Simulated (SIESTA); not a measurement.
The system is InRh2.

```xyz
3
Lattice="0.0000 2.8907 2.8907 2.8907 0.0000 2.8907 2.8907 2.8907 0.0000" Properties=species:S:1:pos:R:3 pbc="T T T"
In    0.0000    0.0000    0.0000
Rh    1.4454    1.4454    1.4454
Rh    4.3361    4.3361    4.3361
```

The cell was built by a generator and needn't be a form met in nature.

| Quantity | Value |
| --- | --- |
| Program | SIESTA 5.4.2 |
| Task | relaxation of cell and atoms |
| Functional | PBE |
| Potentials or basis | PseudoDojo 0.4 standard (PBE files) |
| Basis | DZP (energy shift 0.002 Ry; radii capped at 9.5 bohr) |
| Grid cutoff | 800 Ry |
| Energy shift | 0.002 Ry |
| k mesh | 6 × 6 × 6 |
| Occupations | fermi-dirac, width 0.05 eV |
| Spin | no spin polarisation |

At the start: pressure 38.1 GPa; volume 16.10 Å³/atom.

Question: How do energy, volume and symmetry change on relaxing?

Answer: Over 6 steps the energy falls by 323.7 meV/atom and the volume is 19.46 Å³/atom (+20.8 %); space group Fm-3m (No. 225, to 0.05 Å).

The path:
| step | energy change (eV) | largest force (eV/Å) | pressure (GPa) | volume (Å³) |
| --- | --- | --- | --- | --- |
| 1 | 0.0000 | 0.0000 | 38.08 | 48.31 |
| 2 | -0.2917 | 0.0001 | 29.92 | 49.69 |
| 3 | -0.9261 | 0.0001 | 6.25 | 55.81 |
| 4 | -0.9697 | 0.0002 | 1.08 | 57.85 |
| 5 | -0.9710 | 0.0001 | 0.18 | 58.29 |
| 6 | -0.9710 | 0.0001 | 0.02 | 58.37 |

Final structure:
```
In Rh
1.0
     0.00005    3.07885    3.07885
     3.07885    0.00005    3.07885
     3.07885    3.07885    0.00005
In Rh
1 2
Direct
  0.00000 0.00000 0.00000
  0.25000 0.25000 0.25000
  0.75000 0.75000 0.75000
```

Caveat: semicore shells carry a single zeta, which can move pressures by several GPa and volumes by a few percent; the volume moved by over 15 %; the basis of atomic orbitals isn't converged, which shifts pressures, moduli and gaps.

Time and hardware: the PBE cell relaxation behind this (3 atoms in its input) took 9.1 min (wall time) on one thread of Intel Xeon Platinum 8581C (Emerald Rapids). Command: `siesta InRh2.fdf > InRh2.out 2>&1`. The host was shared with other jobs, which can slow a run.
